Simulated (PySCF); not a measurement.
# C3CeN3 (Ce(CN)3+): the cost of one run

Program: PySCF 2.14.0. Level of theory: PBE0, Ce lcecp-2-SVP with ECP46, C def2-SVP, N def2-SVP; scalar-relativistic core potentials, no spin–orbit coupling. These are calculated values, not measurements.

1 further run of the same task is left out (for a known fault of the program).

### 1 Where the work starts

7 atoms, charge 1, spin multiplicity 1.

Bond lengths: Ce1–C2 2.401 Å, Ce1–C4 2.401 Å, Ce1–C6 2.401 Å, C2–N3 1.170 Å, C4–N5 1.170 Å, C6–N7 1.170 Å. Angles: C2–Ce1–C4 120.0°, C2–Ce1–C6 120.0°, C4–Ce1–C6 120.0°, Ce1–C2–N3 180.0°, Ce1–C4–N5 180.0°, Ce1–C6–N7 180.0°.

Geometry (Å):

```xyz
7
C3CeN3
Ce    0.00000    0.00000    0.00000
C     2.40110    0.00000    0.00000
N     3.57110    0.00000    0.00000
C    -1.20060    2.07940    0.00000
N    -1.78560    3.09270    0.00000
C    -1.20060   -2.07940    0.00000
N    -1.78560   -3.09270    0.00000
```

Formal oxidation states: Ce +4. The 4f shell is empty and lies in the core potential.

### 2 SCF at the start, singlet

Input file run.py (the lines that set the calculation):

```python
mol = gto.M(atom='''
Ce     0.00000     0.00000     0.00000
C      2.40110     0.00000     0.00000
N      3.57110     0.00000     0.00000
C     -1.20060     2.07940     0.00000
N     -1.78560     3.09270     0.00000
C     -1.20060    -2.07940     0.00000
N     -1.78560    -3.09270     0.00000''',
    basis={'Ce': 'lcecp-2-SVP', 'C': 'def2-SVP', 'N': 'def2-SVP'},
    ecp={'Ce': 'lcecp-2-SVP'},
    charge=1, spin=0)
mf = dft.RKS(mol, xc='PBE0')
mf.grids.atom_grid = (50, 194)  # f atoms: unpruned, at least (60, 302)
mf = mf.density_fit()  # fitting sets: Ce AutoAux, C def2-universal-JKFIT, N def2-universal-JKFIT
mf.conv_tol = 1e-08; mf.max_cycle = 55
mf.kernel(dm0)  # dm0: free metal ions and neutral atoms
```

On the command line:

```console
OMP_NUM_THREADS=2 python run.py
```

Q: Estimate wall time and peak memory on 2 threads of AMD EPYC 9B45 (Zen 5), shared host.

About 2 s, with a peak of 0.59 GiB.
